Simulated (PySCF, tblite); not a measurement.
**C3H4Br radical: geometry, infrared bands and EPR parameters**

Wanted: the infrared bands and EPR parameters of C3H4Br radical (`[H]/[C]=C(/C)Br`), by calculation.

Computed with tblite 0.8.0 and PySCF 2.14.0, with density-fitted response routines of our own, on a single molecule in the gas phase. Atoms are numbered from 0 throughout.

### Step 1. Starting geometry

8 atoms, charge 0, multiplicity 2; geometry from: force field or distance geometry start.

Bonds of the start (Å): C0–C1 1.37, C1–C2 1.49, C1–Br3 1.91, C0–H4 1.08, C2–H5 1.11, C2–H6 1.10, C2–H7 1.11.

### Step 2. Geometry optimisation with GFN2-xTB

What the job is given:

```
{"job": {"kind": "relax", "xc": "GFN2-xTB", "basis": "xTB"}, "charge": 0, "multiplicity": 2}
C      1.620000     0.133500    -0.076000
C      0.347600     0.621800    -0.162000
C     -0.716700    -0.385900     0.091200
Br    -0.000200     2.462400    -0.551800
H      1.698000    -0.918000     0.158700
H     -0.936000    -0.940400    -0.842500
H     -0.413100    -1.124100     0.849100
H     -1.590500     0.160200     0.508800
```

On the command line:

```console
$ OMP_NUM_THREADS=1 python probes_run.py task.json out
```

This one command runs all jobs of the session in turn.

The program printed:

```text
step      E/eV     max force
  0    -337.24310    4.065
  1    -337.38035    2.935
  2    -337.44490    0.769
  3    -337.46614    0.759
  4    -337.55904    0.582
  5    -337.58052    0.514
  6    -337.62154    0.418
  7    -337.64041    0.457
  8    -337.66246    0.510
  9    -337.68747    0.518
 10    -337.72304    0.508
 11    -337.75947    0.617
 12    -337.79285    0.696
 13    -337.82849    1.107
 14    -337.88294    0.910
 15    -337.82978    2.892
 16    -337.95425    0.810
 17    -338.00960    0.924
 18    -338.12218    1.224
 19    -338.22822    0.918
 20    -338.30927    0.677
 21    -338.32010    1.586
 22    -338.35939    0.594
 23    -338.38369    0.594
 24    -338.42471    1.154
 25    -338.44813    0.565
 26    -338.46479    0.595
 27    -338.47533    0.216
 28    -338.47892    0.215
 29    -338.48315    0.160
 30    -338.48549    0.203
 31    -338.48745    0.128
 32    -338.48833    0.089
 33    -338.48889    0.094
 34    -338.48959    0.177
 35    -338.49081    0.272
 36    -338.49273    0.302
 37    -338.49476    0.214
 38    -338.49577    0.080
 39    -338.49616    0.064
 40    -338.49653    0.107
 41    -338.49687    0.103
 42    -338.49720    0.063
 43    -338.49746    0.047
 44    -338.49776    0.061
 45    -338.49824    0.113
 46    -338.49919    0.156
 47    -338.50091    0.164
 48    -338.50321    0.132
 49    -338.50514    0.128
 50    -338.50651    0.152
 51    -338.50760    0.142
 52    -338.50875    0.236
 53    -338.50971    0.080
 54    -338.51064    0.127
 55    -338.51130    0.082
 56    -338.51151    0.032
 57    -338.51164    0.035
 58    -338.51173    0.041
 59    -338.51177    0.021
 60    -338.51179    0.010
 61    -338.51179    0.009
```

The steps of the relaxation: (not every step is listed)

```tsv
step	energy from step 0 (eV)	largest force (eV/Å)
0	0.0000	4.0654
1	-0.1372	2.9348
2	-0.2018	0.7693
3	-0.2230	0.7594
4	-0.3159	0.5824
5	-0.3374	0.5144
6	-0.3784	0.4183
7	-0.3973	0.4567
8	-0.4194	0.5104
12	-0.5497	0.6959
16	-0.7111	0.8097
20	-1.0662	0.6766
24	-1.1816	1.1536
28	-1.2358	0.2151
32	-1.2452	0.0886
36	-1.2496	0.3017
40	-1.2534	0.1068
44	-1.2547	0.0606
48	-1.2601	0.1322
52	-1.2656	0.2362
56	-1.2684	0.0317
57	-1.2685	0.0353
58	-1.2686	0.0412
59	-1.2687	0.0207
60	-1.2687	0.0102
61	-1.2687	0.0094
```

Close pairs (by a distance rule), those that changed most:

```tsv
bond	before (Å)	after (Å)	change (Å)
C1–Br3	1.913	3.225	+1.312
C0–C1	1.366	1.205	-0.160
C1–C2	1.487	1.436	-0.051
C0–H4	1.080	1.050	-0.030
C2–H7	1.112	1.090	-0.022
C2–H5	1.108	1.089	-0.019
C2–H6	1.101	1.090	-0.010
```

The end geometry stands in the next job.

### Step 3. Infrared spectrum with GFN2-xTB

What the job is given:

```
{"job": {"kind": "ir", "xc": "GFN2-xTB", "basis": "xTB"}, "charge": 0, "multiplicity": 2}
C      1.504703     0.070272    -0.019243
C      0.356897    -0.285388     0.076425
C     -1.029564    -0.644611     0.185365
Br     0.809245     2.773491    -0.841230
H      2.526415     0.304059    -0.082306
H     -1.444294    -0.851341    -0.800368
H     -1.131322    -1.531334     0.811727
H     -1.583022     0.174264     0.645065
```

The program printed:

```text
mode    cm-1     km/mol
  1     -14.1      0.12
  2      48.2      0.95
  3      99.6     12.63
  4     300.0      1.18
  5     303.0      0.19
  6     642.8     24.87
  7     671.9     29.52
  8     999.9     20.16
  9    1004.2     10.48
 10    1024.9      7.35
 11    1373.8     23.82
 12    1424.2     10.39
 13    1427.8     22.15
 14    2233.4    295.24
 15    2998.8      6.28
 16    3007.6      5.11
 17    3017.0      5.56
 18    3385.1     31.71
```

Which atoms move in the most intense modes:

```tsv
cm⁻¹	km/mol	atoms
100	12.6	C0 59 %, Br3 23 %, C1 11 %
643	24.9	H4 84 %, C0 13 %
672	29.5	H4 88 %
1000	20.2	H6 41 %, C2 26 %
1374	23.8	H6 29 %, H7 28 %, C2 22 %, H5 21 %
1428	22.1	H7 51 %, H5 27 %, H6 17 %
2233	295.2	C1 60 %, C0 31 %
3385	31.7	H4 87 %, C0 13 %
```

The optimised geometry no longer has the bonds of the starting formula, so what follows describes that rearranged structure.

### Step 4. g tensor and hyperfine couplings: B3LYP/def2-TZVP-core+pcH-1

Same as in step 3 but for these lines:

```diff
@@ -1,2 +1,2 @@
-{"job": {"kind": "ir", "xc": "GFN2-xTB", "basis": "xTB"}, "charge": 0, "multiplicity": 2}
+{"job": {"kind": "epr", "basis": "pcH-1"}, "charge": 0, "multiplicity": 2}
 C      1.504703     0.070272    -0.019243
```

Level: UKS B3LYP, def2-TZVP-core on Br, pcH-1 on C H, non-relativistic, mean-field spin-orbit, GIAO.

The program printed:

```text
UKS, coarse grid
  cycle   1  E = -2690.78979949  |g| = 1.56e+00
  cycle   2  E = -2690.82002168  |g| = 4.71e-01
  cycle   3  E = -2690.83078535  |g| = 2.23e-01
  cycle   4  E = -2690.83624066  |g| = 1.05e-01
  cycle   5  E = -2690.84173773  |g| = 1.85e-02
  cycle   6  E = -2690.84189039  |g| = 6.58e-03
  cycle   7  E = -2690.84191756  |g| = 2.03e-03
  cycle   8  E = -2690.84191768  |g| = 1.03e-03
  cycle   9  E = -2690.84191902  |g| = 3.64e-04
UKS, final grid
  cycle   1  E = -2690.84191782  |g| = 2.28e-04
  cycle   2  E = -2690.84191791  |g| = 2.22e-04
  cycle   3  E = -2690.84191795  |g| = 1.28e-04
  cycle   4  E = -2690.84191799  |g| = 9.63e-05
  cycle   5  E = -2690.84191803  |g| = 4.47e-05
  cycle   6  E = -2690.84191805  |g| = 1.91e-05
  cycle   7  E = -2690.84191806  |g| = 1.00e-05
E = -2690.84191806 Eh   <S^2> = 0.7532 (exact 0.7500)
g shifts (ppm)      1          2          3
  rmc          -284       -284       -284
  gc            -41         84         81
  oz_so          -5     685063     776797
  total        -324     684863     776603
hyperfine (MHz)  atom isotope    a_iso     a_fc   dipolar eigenvalues
    0   13C      19.88      19.88    -11.04     -6.21     17.26
    1   13C      12.08      12.08    -16.21    -15.90     32.11
    2   13C      -5.63      -5.63     -0.92      0.18      0.74
    3  79Br     -25.53     -25.53   -615.41   -614.41   1229.83
    4    1H       1.93       1.93     -6.03     -1.92      7.95
    5    1H       1.72       1.72     -1.77     -0.95      2.71
    6    1H      23.13      23.13     -1.78     -1.20      2.98
    7    1H      16.11      16.11     -1.94     -0.96      2.90
```

Run time: 68 s. Hardware: 1 thread of Arm Neoverse V1, shared host; peak memory 0.86 GiB.

Principal g values 2.00200, 2.68718, 2.77892; g(iso) = 2.48937, against 2.00232 for a free electron. They are not to be trusted: the run shows nearly degenerate orbitals, where second-order g theory doesn't apply.

Hyperfine couplings, nucleus by nucleus at this fixed geometry (no averaging over rotations):

```tsv
nuclei	isotope	a(iso) (MHz)	a(iso) (G, at g = 2.0023)	largest dipolar term (MHz)
Br3	79Br	-25.5	-9.1	1229.8
H6	1H	23.1	8.3	3.0
C0	13C	19.9	7.1	17.3
H7	1H	16.1	5.7	2.9
C1	13C	12.1	4.3	32.1
C2	13C	-5.6	-2.0	-0.9
H4	1H	1.9	0.7	8.0
H5	1H	1.7	0.6	2.7
```

Mulliken spin populations:

```tsv
atom	value (e)
C0	0.03
C1	0.16
C2	-0.01
Br3	0.80
H4	0.00
H5	0.00
H6	0.01
H7	0.01
```

Orbitals, density, ELF and potential are computed afterwards from the orbital file.

ELF in a plane through or near 5 of the atoms.

Values, 10 rows by 14 columns:
```
0.00 0.00 0.00 0.01 0.01 0.00 0.00 0.00 0.00 0.00 0.00 0.00 0.00 0.00
0.00 0.01 0.10 0.31 0.45 0.36 0.08 0.00 0.00 0.00 0.00 0.00 0.00 0.00
0.01 0.24 0.66 0.52 0.55 0.85 0.49 0.00 0.00 0.01 0.00 0.00 0.00 0.00
0.03 0.49 0.85 0.44 0.62 0.79 0.20 0.01 0.39 0.46 0.07 0.00 0.00 0.00
0.00 0.26 0.67 0.73 0.48 0.12 0.32 0.33 0.62 0.69 0.20 0.02 0.00 0.00
0.00 0.01 0.01 0.06 0.51 0.65 0.68 0.20 0.52 0.63 0.81 0.23 0.00 0.00
0.00 0.00 0.20 0.99 1.00 0.28 0.85 0.64 0.18 0.89 0.98 0.51 0.00 0.00
0.00 0.00 0.04 0.84 0.83 0.43 0.46 0.30 0.02 0.03 0.13 0.00 0.00 0.00
0.00 0.00 0.00 0.00 0.01 0.04 0.05 0.01 0.00 0.00 0.00 0.00 0.00 0.00
0.00 0.00 0.00 0.00 0.00 0.00 0.00 0.00 0.00 0.00 0.00 0.00 0.00 0.00
```
The map spans 9.9 Å across and 8.9 Å up, centred on the molecule. Atoms in the plane (x, y in Å): C0 (-1.3, -0.8), C1 (-0.1, -0.5), C2 (1.2, 0.1), Br3 (-2.4, 1.8), H4 (-2.2, -1.2).

log10 of the density (e/Å³) in the same plane.

Ten even steps from '0' (-4.0) to '9' (2.4):
```
0011111111110000000000000000
0111222222221000000000000000
0112333333322110000000000000
1223445555433211000000000000
1234456665543221111110000000
1234567976543322233221000000
2334567986544333444332100000
1234566665544334555432210000
1233455554444555666543210000
0123344445555666686553321000
0112234455666766676654321000
0011234566866866666654321000
0001245666666555445543311000
0001234555555444333332210000
0001133444444333222221100000
0000112333333322211110000000
0000001122222211000000000000
0000000000000000000000000000
0000000000000000000000000000
0000000000000000000000000000
```
The map spans 9.9 Å across and 8.9 Å up, centred on the molecule. Atoms in the plane (x, y in Å): C0 (-1.3, -0.8), C1 (-0.1, -0.5), C2 (1.2, 0.1), Br3 (-2.4, 1.8), H4 (-2.2, -1.2).

On the surface of density 0.002 e/bohr³ the electrostatic potential runs from -0.90 V near Br3 to 1.61 V near H4.

The spin density lies nearest to Br3 76 %; C1 14 %; C0 7 %.

### Step 5. Outcome

```
                                                                  quantity                                            value
                                 strongest single infrared mode (GFN2-xTB)                            2233 cm⁻¹, 295 km/mol
                                              zero-point energy (GFN2-xTB)                                    34.3 kcal/mol
                                                            g(iso) (B3LYP)                                          2.48937
                                                                      ⟨S²⟩                               0.753 (exact 0.75)
                                                            largest a(iso)                           79Br on Br3, -25.5 MHz
potential on the surface of density 0.002 e/bohr³, 1st and 99th percentile                               -0.90 V and 1.61 V
                                             property runs in this session  1, of which 0 failed and 1 gave unsound results
```

What this shows: Relaxing lowered the energy by 1.269 eV in 61 steps; the close pair that moved most is C1–Br3, from 1.913 to 3.225 Å. The frame itself reshapes: C1···Br3 goes from 1.91 to 3.23 Å. The lowest mode is slightly imaginary (14i cm⁻¹), a soft motion within the noise of the Hessian, so the minimum is not strictly shown. The strongest single mode, at 2233 cm⁻¹, moves mainly C1 and C0. Unscaled tight-binding wavenumbers are off by several per cent, some by more. Its intensities can rank the bands wrongly. The structure rearranged or came apart on optimisation; the results belong to the end geometry, not to the formula as drawn. Most of the unpaired spin sits on Br3 (0.80 e). The isotropic g lies 487.0 ppt above the free-electron value. These values are not to be trusted: the run shows nearly degenerate orbitals, where second-order g theory doesn't apply. The hyperfine terms hold no scalar relativity, which the heavier nuclei need. Their spin-orbit part is missing too, as the state is near-degenerate. The conformer search found further structures of the same energy, which may be mirror or relabelled copies of this one.
